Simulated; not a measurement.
# Ru3N: a trial structure relaxed, part 2 of 3

Where does Ru3N go from the start given, Cu3Au (L1_2) type (Pm-3m, No. 221)?

DFT PBE, scalar-relativistic, plane waves, PAW. Earlier steps stand in the parts before.

## 4. Relaxing cell and atoms

input.yaml

```yaml
crystal:
  lattice:
    - [3.6995615386, 0.0, 0.0]
    - [0.0, 3.6995615386, 0.0]
    - [0.0, 0.0, 3.6995615386]
  atoms:
    - { symbol: Ru, position: [0.0, 0.5, 0.5] }
    - { symbol: Ru, position: [0.5, 0.0, 0.5] }
    - { symbol: Ru, position: [0.5, 0.5, 0.0] }
    - { symbol: "N", position: [0.0, 0.0, 0.0] }
basis:
  ecutwfc: 420
kpoints:
  mp_grid: { grid: [12, 12, 12] }
hamiltonian:
  xc: pbe
scf:
  occupations: { method: gaussian, width: 0.1 }
output:
  forces: true
  stress: true
  eigenvalues: true
relax:
  adjacent_minimum: "off"
  f_tol: 0.01
  max_steps: 80
  cell: { stress_tol: 0.05 }
```

Started as:

```
$ dft run input.yaml --threads 1 --pin off --max-ram 2560MiB --backend cpu --events-out ev --progress --plain --runs-dir out
```

Output:

```text
Warning: RAYON_NUM_THREADS=1 ignored (pool sized by the plan → 1); use --threads N
Engine: dft, x86_64-unknown-linux-gnu
Pseudopotentials: kind: paw
Pseudopotential: Ru, paw, valence charge 16, recommended cutoff 420 eV (normal), Ru.paw
Pseudopotential: N, paw, valence charge 5, recommended cutoff 420 eV (normal), N.paw
Functional definition: PBE
  parameter kappa = 0.804
  parameter beta = 0.06672455060314922
  exchange = pbe_x(kappa = kappa, mu = beta*pi^2/3)
  correlation = pbe_c(beta = beta)
Crystal: 4 atoms, lattice volume = 50.635 Å³
Basis set: ecut = 420 eV, 1021 PW (Γ), exchange–correlation on 50×50×50 points (8 copies of the dense FFT grid, shifted against one another)
Bands: 32, of which v1, the nominal top of the filled ones, is band 27 counted from 1 (26 counted from 0)
Symmetry: 48 space group operations
Space group: Pm-3m (ITA 221), of the structure as read, at distance tolerance 3.7e-5 Å
k-points: 84 of 1728
Non-local potential: Ru, projectors of the file, l = 0: 3, l = 1: 2, l = 2: 2, l = 3: 1
Non-local potential: N, projectors of the file, l = 0: 2, l = 1: 2, l = 2: 1
PAW form: soft (Blöchl's): semilocal exchange-correlation on the pseudo side does not see the compensation charge
PAW one-centre angular grid: Ru, 590 points (default); XC on 64 Gauss nodes
PAW one-centre angular grid: N, 110 points (default); XC on 64 Gauss nodes
Initial density: superposition of atomic densities (neutral atoms: chi_scale 0, normalization atom), corrected by the library's trained network
Initial wavefunctions: pseudopotential atomic-orbital guess
Functional: x = pbe(κ = 0.804, μ = 0.2195149727645171), c = pbe(β = 0.06672455060314922)
SCF iter   1: F=—  HF=-18014.243124 eV  |F-HF|=—  |Δ(HF+E_count)|=         —  Δρ=6.02e-3  dr2=1.73e-2  ethr=1.77e-3  ⟨swp⟩=4.9  Hψ=9148  notcnv=0
preconditioner: auto → Kerker (q_TF=auto, 2.749 Å⁻¹)  [metal: Δε(μ)=0.006 eV  Ē_g=5.070 eV  σ=0.100 eV  W_gap=0.03  n_scr=18 (ndim 8)  ℏωp=28.1 eV  f_vac=0.000  D(μ)=5.38/eV (n_scr^D=80)]
SCF iter   2: F=—  HF=-18014.243858 eV  |F-HF|=—  |Δ(HF+E_count)|=   7.34e-4  Δρ=3.31e-3  dr2=4.85e-3  ethr=3.26e-5  ⟨swp⟩=2.3  Hψ=4472  notcnv=0
SCF iter   3: F=—  HF=-18014.243553 eV  |F-HF|=—  |Δ(HF+E_count)|=   3.05e-4  Δρ=5.48e-4  dr2=1.16e-4  ethr=9.15e-6  ⟨swp⟩=2.0  Hψ=3672  notcnv=0
SCF iter   4: F=—  HF=-18014.243526 eV  |F-HF|=—  |Δ(HF+E_count)|=   2.64e-5  Δρ=1.15e-4  dr2=4.65e-6  ethr=2.19e-7  ⟨swp⟩=2.2  Hψ=4329  notcnv=0
SCF iter   5: F=—  HF=-18014.243395 eV  |F-HF|=—  |Δ(HF+E_count)|=   1.31e-4  Δρ=3.82e-5  dr2=4.04e-7  ethr=8.77e-9  ⟨swp⟩=2.3  Hψ=4255  notcnv=0
SCF iter   6: F=-18014.243395 eV  HF=-18014.243395 eV  |F-HF|=3.10e-8  |Δ(HF+E_count)|=   1.34e-8  Δρ=1.23e-5  dr2=5.53e-8  ethr=1.89e-10  ⟨swp⟩=4.6  Hψ=10028  notcnv=0
SCF 1 converged in 6 iterations: F = -18014.243395 eV  dr2 = 5.53e-8
relax step   1: F+E_penalty+E_count = -18014.24339496 eV  Δ(F+E_penalty+E_count) = +0.000e0 eV  max|allowed force component| = 2.225e-28 eV/Å  Δτ_max = 0.0000 Å  P = +0.277 GPa  Ω = 50.635 Å³  (6 SCF iters, dr2 threshold 1.00e-7 eV, accepted)
Crystal: 4 atoms, lattice volume = 50.731 Å³
Initial density: handed on by an earlier stage of this run
Initial wavefunctions: those handed on with the density
iter 1 solved again at ethr=6.81e-9 eV; its pass at ethr=3.10e-3 eV (dr2=3.61e-6 eV) is discarded
SCF iter   1: F=—  HF=-18014.243418 eV  |F-HF|=—  |Δ(HF+E_count)|=         —  Δρ=8.05e-5  dr2=3.75e-6  ethr=6.81e-9  ⟨swp⟩=3.1  Hψ=13796  notcnv=0
preconditioner: auto → Kerker (q_TF=auto, 2.748 Å⁻¹)  [metal: Δε(μ)=0.004 eV  Ē_g=5.053 eV  σ=0.100 eV  W_gap=0.02  n_scr=18 (ndim 8)  ℏωp=28.1 eV  f_vac=0.000  D(μ)=5.40/eV (n_scr^D=80)]
SCF iter   2: F=—  HF=-18014.243285 eV  |F-HF|=—  |Δ(HF+E_count)|=   1.33e-4  Δρ=4.79e-5  dr2=1.41e-6  ethr=6.81e-9  ⟨swp⟩=1.0  Hψ=2688  notcnv=0
iter 3 did not close the SCF: its close was put off for the readings that it lacked (scf_convergence_deferred on its scf_iter line)
SCF iter   3: F=-18014.243285 eV  HF=-18014.243285 eV  |F-HF|=6.98e-8  |Δ(HF+E_count)|=   3.25e-7  Δρ=1.00e-5  dr2=1.06e-7  ethr=2.66e-9  ⟨swp⟩=2.1  Hψ=3595  notcnv=0
iter 4 did not close the SCF: its close was put off for the readings that it lacked (scf_convergence_deferred on its scf_iter line)
SCF iter   4: F=-18014.243285 eV  HF=-18014.243285 eV  |F-HF|=1.24e-9  |Δ(HF+E_count)|=   2.90e-8  Δρ=3.06e-6  dr2=4.12e-9  ethr=1.99e-10  ⟨swp⟩=2.1  Hψ=3616  notcnv=0
iter 5 did not close the SCF: its close was put off for the readings that it lacked (scf_convergence_deferred on its scf_iter line)
SCF iter   5: F=-18014.243285 eV  HF=-18014.243285 eV  |F-HF|=2.18e-11  |Δ(HF+E_count)|=  1.46e-11  Δρ=6.25e-7  dr2=1.61e-10  ethr=7.77e-12  ⟨swp⟩=2.3  Hψ=3767  notcnv=0
SCF iter   6: F=-18014.243285 eV  HF=-18014.243285 eV  |F-HF|=7.28e-12  |Δ(HF+E_count)|=  2.18e-11  Δρ=1.29e-7  dr2=8.04e-12  ethr=1.00e-12  ⟨swp⟩=1.2  Hψ=5731  notcnv=0
SCF 2 converged in 6 iterations: F = -18014.243285 eV  dr2 = 8.04e-12
relax step   2: F+E_penalty+E_count = -18014.24328493 eV  Δ(F+E_penalty+E_count) = +1.100e-4 eV  max|allowed force component| = 4.365e-29 eV/Å  Δτ_max = 0.0000 Å  P = -0.199 GPa  Ω = 50.731 Å³  energy of the carried Pulay correction = -1.331e-4 eV  (6 SCF iters, dr2 threshold 1.91e-7 eV, accepted)
Crystal: 4 atoms, lattice volume = 50.691 Å³
iter 1 solved again at ethr=1.36e-9 eV; its pass at ethr=3.10e-3 eV (dr2=7.22e-7 eV) is discarded
SCF iter   1: F=—  HF=-18014.243498 eV  |F-HF|=—  |Δ(HF+E_count)|=         —  Δρ=3.53e-5  dr2=7.43e-7  ethr=1.36e-9  ⟨swp⟩=2.7  Hψ=12964  notcnv=0
preconditioner: auto → Kerker (q_TF=auto, 2.749 Å⁻¹)  [metal: Δε(μ)=0.004 eV  Ē_g=5.057 eV  σ=0.100 eV  W_gap=0.02  n_scr=18 (ndim 8)  ℏωp=28.1 eV  f_vac=0.000  D(μ)=5.39/eV (n_scr^D=80)]
SCF iter   2: F=—  HF=-18014.243366 eV  |F-HF|=—  |Δ(HF+E_count)|=   1.32e-4  Δρ=2.09e-5  dr2=2.96e-7  ethr=1.36e-9  ⟨swp⟩=1.9  Hψ=3370  notcnv=0
iter 3 did not close the SCF: its close was put off for the readings that it lacked (scf_convergence_deferred on its scf_iter line)
SCF iter   3: F=-18014.243366 eV  HF=-18014.243366 eV  |F-HF|=1.02e-8  |Δ(HF+E_count)|=   7.14e-8  Δρ=5.87e-6  dr2=1.72e-8  ethr=5.59e-10  ⟨swp⟩=2.1  Hψ=3624  notcnv=0
iter 4 did not close the SCF: its close was put off for the readings that it lacked (scf_convergence_deferred on its scf_iter line)
SCF iter   4: F=-18014.243366 eV  HF=-18014.243366 eV  |F-HF|=6.40e-10  |Δ(HF+E_count)|=   4.55e-9  Δρ=2.15e-6  dr2=1.17e-9  ethr=3.25e-11  ⟨swp⟩=2.2  Hψ=3773  notcnv=0
iter 5 did not close the SCF: its close was put off for the readings that it lacked (scf_convergence_deferred on its scf_iter line)
SCF iter   5: F=-18014.243366 eV  HF=-18014.243366 eV  |F-HF|=2.55e-11  |Δ(HF+E_count)|=  1.82e-10  Δρ=5.65e-7  dr2=9.62e-11  ethr=2.21e-12  ⟨swp⟩=2.8  Hψ=4860  notcnv=0
SCF iter   6: F=-18014.243366 eV  HF=-18014.243366 eV  |F-HF|=3.64e-12  |Δ(HF+E_count)|=  7.28e-12  Δρ=1.06e-7  dr2=4.91e-12  ethr=1.00e-12  ⟨swp⟩=1.1  Hψ=5733  notcnv=0
SCF 3 converged in 6 iterations: F = -18014.243366 eV  dr2 = 4.91e-12
relax step   3: F+E_penalty+E_count = -18014.24336570 eV  Δ(F+E_penalty+E_count) = -8.077e-5 eV  max|allowed force component| = 8.677e-29 eV/Å  Δτ_max = 0.0000 Å  P = -0.000 GPa  Ω = 50.691 Å³  energy of the carried Pulay correction = -7.734e-5 eV  (6 SCF iters, dr2 threshold 9.91e-8 eV, accepted)
Initial wavefunctions: pseudopotential atomic-orbital guess (no wavefunctions were taken with the density)
iter 1 solved again at ethr=4.30e-8 eV; its pass at ethr=3.10e-3 eV (dr2=2.28e-5 eV) is discarded
SCF iter   1: F=—  HF=-18014.243561 eV  |F-HF|=—  |Δ(HF+E_count)|=         —  Δρ=5.19e-6  dr2=2.92e-9  ethr=4.30e-8  ⟨swp⟩=3.0  Hψ=17127  notcnv=0
eigensolver tolerance schedule: the retry pair's looser diagonalisation over-reported the residual by 7801.99 of it (diagonalisation noise at 0.12 of the residual, at the tolerance the schedule requests for it); recorded, not acted on — ethr = c·dr2/N_el stays at c = 1.0e-1
SCF iter   2: F=—  HF=-18014.243431 eV  |F-HF|=—  |Δ(HF+E_count)|=   1.30e-4  Δρ=2.70e-6  dr2=9.11e-10  ethr=5.50e-12  ⟨swp⟩=3.0  Hψ=7150  notcnv=0
SCF iter   3: F=—  HF=-18014.243431 eV  |F-HF|=—  |Δ(HF+E_count)|=  3.24e-10  Δρ=1.34e-6  dr2=1.72e-10  ethr=1.72e-12  ⟨swp⟩=1.0  Hψ=2694  notcnv=0
iter 4 did not close the SCF: its close was put off for the readings that it lacked (scf_convergence_deferred on its scf_iter line)
SCF iter   4: F=-18014.243431 eV  HF=-18014.243431 eV  |F-HF|=1.09e-11  |Δ(HF+E_count)|=  2.22e-10  Δρ=1.90e-7  dr2=4.59e-12  ethr=1.00e-12  ⟨swp⟩=2.0  Hψ=2909  notcnv=0
iter 5 did not close the SCF: its close was put off for the readings that it lacked (scf_convergence_deferred on its scf_iter line)
SCF iter   5: F=-18014.243431 eV  HF=-18014.243431 eV  |F-HF|=3.64e-12  |Δ(HF+E_count)|=  7.28e-12  Δρ=3.05e-8  dr2=2.60e-13  ethr=1.00e-12  ⟨swp⟩=1.0  Hψ=2688  notcnv=0
iter 6 did not close the SCF: its close was put off for the readings that it lacked (scf_convergence_deferred on its scf_iter line)
SCF iter   6: F=-18014.243431 eV  HF=-18014.243431 eV  |F-HF|=3.64e-12  |Δ(HF+E_count)|=  3.64e-12  Δρ=5.35e-9  dr2=5.28e-15  ethr=1.00e-12  ⟨swp⟩=1.0  Hψ=2688  notcnv=0
iter 7 did not close the SCF: its close was put off for the readings that it lacked (scf_convergence_deferred on its scf_iter line)
SCF iter   7: F=-18014.243431 eV  HF=-18014.243431 eV  |F-HF|=3.64e-12  |Δ(HF+E_count)|=  7.28e-12  Δρ=1.12e-9  dr2=3.16e-16  ethr=1.00e-12  ⟨swp⟩=1.0  Hψ=2688  notcnv=0
SCF iter   8: F=-18014.243431 eV  HF=-18014.243431 eV  |F-HF|=0.00e0  |Δ(HF+E_count)|=    0.00e0  Δρ=4.57e-10  dr2=4.88e-17  ethr=1.00e-12  ⟨swp⟩=1.1  Hψ=5727  notcnv=0
SCF 4 converged in 8 iterations: F = -18014.243431 eV  dr2 = 4.88e-17
relax step   4: F+E_penalty+E_count = -18014.24343080 eV  Δ(F+E_penalty+E_count) = -6.510e-5 eV  max|allowed force component| = 3.905e-29 eV/Å  Δτ_max = 0.0000 Å  P = +0.001 GPa  Ω = 50.691 Å³  stress off target by 7.53e-4 GPa  SCF on the basis re-selected at this cell (its energy is not comparable with the rows above)  (8 SCF iters)
basis re-selected at this cell: Δ(F+E_penalty+E_count) = -6.510e-5 eV, ΔP = +0.001 GPa vs the last step (what re-selecting the basis moved, of the pressure what is left beyond the Pulay correction that the steps carried, after the strain that the cell walked since its last selection, with what the two solves' SCF thresholds leave and, on support functions, any second-order correction that the steps lacked; it is no measure of the basis error at this ecutwfc). This SCF's stress stands 7.53e-4 GPa from its target on what of the cell is left free (relax.cell.stress_tol is 5.00e-2 GPa) and its largest allowed force component is 3.90e-29 eV/Å (relax.f_tol is 1.00e-2 eV/Å): within both
SCF converged after 8 iterations
Free energy (F): -18014.243431 eV
Harris-Foulkes:  -18014.243431 eV  (|F-HF|=0.00e0)
Internal energy: -18014.216473 eV  (E = F + TS)
E sigma→0 (E₀):  -18014.229952 eV
Entropy (-TS):   -0.026957 eV (-6.739 meV/atom)
Fermi energy:    20.266209 eV
--- Per-component energies (eV) ---
  E_band       = -250.984338
  E_kinetic    = 1667.829098
  E_local      = -4404.371659  (includes V_loc(G=0)·N_el)
  E_nonlocal   = 1084.475776
  E_hartree    = 1438.337337
  E_xc         = -627.983992
  E_vxc        = -788.980612  (∫ρ·V_xc dr)
  E_paw        = -10510.740423  (= ΣΔE_a)
  E_vpaw       = -686.611159  (= ΣTr[D̂ρ^β])
  E_aug_tail   = -0.000456  (compensation charges beyond the density's cutoff)
  E_ewald      = -6661.762154
  E_smearing   = -0.026957  (= −TS)
  E_closure    = 0.000000  (closes the sum)
  Σ components = -18014.243431   (vs F -18014.243431, Δ=0.00e0)
--- Forces (eV/Å), atoms counted from 1 ---
  atom   1  Ru     0.00000000    -0.00000000    -0.00000000
  atom   2  Ru    -0.00000000     0.00000000     0.00000000
  atom   3  Ru     0.00000000    -0.00000000    -0.00000000
  atom   4  N     -0.00000000    -0.00000000     0.00000000
  max |Σ_I F_I| component: 5.05e-29 eV/Å
--- Stress (GPa, compression-positive) ---
        0.000753      -0.000000      -0.000000
       -0.000000       0.000753       0.000000
       -0.000000       0.000000       0.000753
  P = ⅓ Tr σ = 0.0008 GPa (0.008 kbar)
--- Band table (eV; the first three rows and the last of 84) ---
  k-point 0: bands = ["-52.7543", "-52.5137", "-52.5137", "-23.1315", "-23.1315", "-23.1315", "-22.4989", "-22.4989", "-22.4989", "-22.2411", "-22.2411", "-22.2411", "5.1727", "12.8126", "14.9847", "14.9847", "14.9847", "15.4729", "15.4729", "17.0545", "17.0545", "17.0545", "18.0502", "19.4774", "19.4774", "19.4774", "21.0010", "21.0010", "22.2921", "22.8209", "22.8209", "22.8209"]
  k-point 1: bands = ["-52.7507", "-52.5173", "-52.5136", "-23.1232", "-23.1232", "-23.1180", "-22.5017", "-22.5017", "-22.5000", "-22.2579", "-22.2473", "-22.2473", "5.2048", "12.8955", "15.0108", "15.0109", "15.0109", "15.3272", "15.5589", "16.8325", "17.0007", "17.0007", "18.4967", "19.4252", "19.6222", "19.6222", "20.9040", "21.0043", "22.1924", "22.5398", "22.5398", "22.8212"]
  k-point 2: bands = ["-52.7402", "-52.5279", "-52.5135", "-23.0994", "-23.0994", "-23.0783", "-22.5105", "-22.5105", "-22.5031", "-22.3069", "-22.2643", "-22.2643", "5.2944", "13.1324", "14.8771", "15.0705", "15.0705", "15.0846", "15.8095", "16.7743", "16.9171", "16.9171", "19.2017", "19.2808", "19.9828", "19.9828", "20.6487", "21.0092", "21.8579", "21.8579", "21.9063", "22.8220"]
  k-point 83: bands = ["-52.5924", "-52.5924", "-52.5924", "-23.5136", "-22.9744", "-22.9744", "-22.9744", "-22.3459", "-22.3459", "-22.1977", "-22.1977", "-22.1977", "5.6154", "14.8488", "14.8488", "14.8488", "16.1001", "16.1001", "16.1001", "17.4345", "17.4345", "17.4345", "17.6508", "19.2545", "19.2545", "19.2545", "20.3054", "20.3054", "21.3920", "22.2831", "22.2831", "22.2831"]
--- Relaxed structure (3 steps of the walk, 3 accepted, 1 SCFs on fresh bases) ---
  F+E_penalty+E_count = -18014.24343080 eV   max|allowed force component| = 3.905e-29 eV/Å   (the final SCF, on the basis selected at the relaxed cell)
  cell:  # Å, volume = 50.6908 Å³
    - [3.700919164127466, -5.256183806556831e-34, -1.2037062152420223e-35]
    - [-5.256183806556831e-34, 3.700919164127466, 4.012354050806741e-36]
    - [-1.2037062152420223e-35, 4.012354050806741e-36, 3.700919164127466]
  atoms:
    - { symbol: Ru, position: [-1.518367950464573e-35, 0.49999999999999994, 0.49999999999999994] }
    - { symbol: Ru, position: [0.49999999999999994, 4.88046841232315e-36, 0.49999999999999994] }
    - { symbol: Ru, position: [0.49999999999999994, 0.49999999999999994, 1.0845485360667675e-36] }
    - { symbol: N, position: [3.6874650225722643e-35, -1.8979599381283838e-35, -1.0845485360430938e-36] }
```

Run time: 15 s. Hardware: 1 thread of Intel Xeon 6975P-C (Granite Rapids), shared host; peak memory 0.44 GiB.

Step by step:

```csv
step,E - E(step 1) (eV/cell),largest force component (eV/Å),pressure (GPa),volume (Å³)
1,0.0000,0.0000,0.28,50.64
2,0.0001,0.0000,-0.20,50.73
3,0.0000,0.0000,0.00,50.69
4,0.0000,0.0000,0.00,50.69
```

Step 1 is the start. Step 4 repeats the geometry before it on a plane-wave basis chosen anew for that cell, so its energy need not be comparable with the rows above.

|  | before | after | change |
| --- | --- | --- | --- |
| a (Å) | 3.700 | 3.701 | 0.0 % |
| b (Å) | 3.700 | 3.701 | 0.0 % |
| c (Å) | 3.700 | 3.701 | 0.0 % |
| volume (Å³/atom) | 12.66 | 12.67 | +0.1 % |
| shortest distance (Å) | 2.616 | 2.617 | 0.0 % |
| space group (0.01 Å) | Pm-3m | Pm-3m | same |

The run keeps the 48 symmetry operations of the start, so it could not have lowered the symmetry.

## 5. Stability test: the unmoved cell on a coarse mesh

input.yaml

```yaml
crystal:
  lattice:
    - [-3.7009191641, 0.0, 0.0]
    - [0.0, 0.0, -3.7009191641]
    - [0.0, -7.4018383283, 0.0]
  atoms:
    - { symbol: Ru, position: [0.0, 0.5, 0.75] }
    - { symbol: Ru, position: [0.0, 0.5, 0.25] }
    - { symbol: Ru, position: [0.5, 0.5, 1.0] }
    - { symbol: Ru, position: [0.5, 0.5, 0.5] }
    - { symbol: Ru, position: [0.5, 1.0, 0.75] }
    - { symbol: Ru, position: [0.5, 1.0, 0.25] }
    - { symbol: "N", position: [1.0, 1.0, 0.5] }
    - { symbol: "N", position: [1.0, 0.0, 0.0] }
basis:
  ecutwfc: 420
kpoints:
  mp_grid: { grid: [6, 6, 4] }
hamiltonian:
  xc: pbe
scf:
  occupations: { method: gaussian, width: 0.1 }
output:
  forces: true
  stress: true
  eigenvalues: true
```

Started as:

```
$ dft run input.yaml --threads 1 --pin off --max-ram 2560MiB --backend cpu --events-out ev --progress --plain --runs-dir out
```

Output, shortened:

```text
Warning: RAYON_NUM_THREADS=1 ignored (pool sized by the plan → 1); use --threads N
[...]
[... 4 set-up lines as earlier in the session ...]
[...]
Crystal: 8 atoms, lattice volume = 101.382 Å³
[...]
  atom   5  Ru     0.00000000     0.00000000     0.00000000
  atom   6  Ru     0.00000000     0.00000000     0.00000000
  atom   7  N     -0.00000000    -0.00000000     0.00000000
  atom   8  N     -0.00000000     0.00000000     0.00000000
[...]
--- Stress (GPa, compression-positive) ---
        0.005102       0.000000       0.000000
        0.000000      -0.338614       0.000000
        0.000000       0.000000       0.005102
  P = ⅓ Tr σ = -0.1095 GPa (-1.095 kbar)
--- Band table (eV; the first three rows and the last of 30) ---
[...]
```

It took 5 s on 1 thread of Intel Xeon 6975P-C (Granite Rapids), shared host; peak memory 0.47 GiB.

The cell is 2 times the relaxed one, so that distortions of longer period can show.

[end of part 2 of 3]
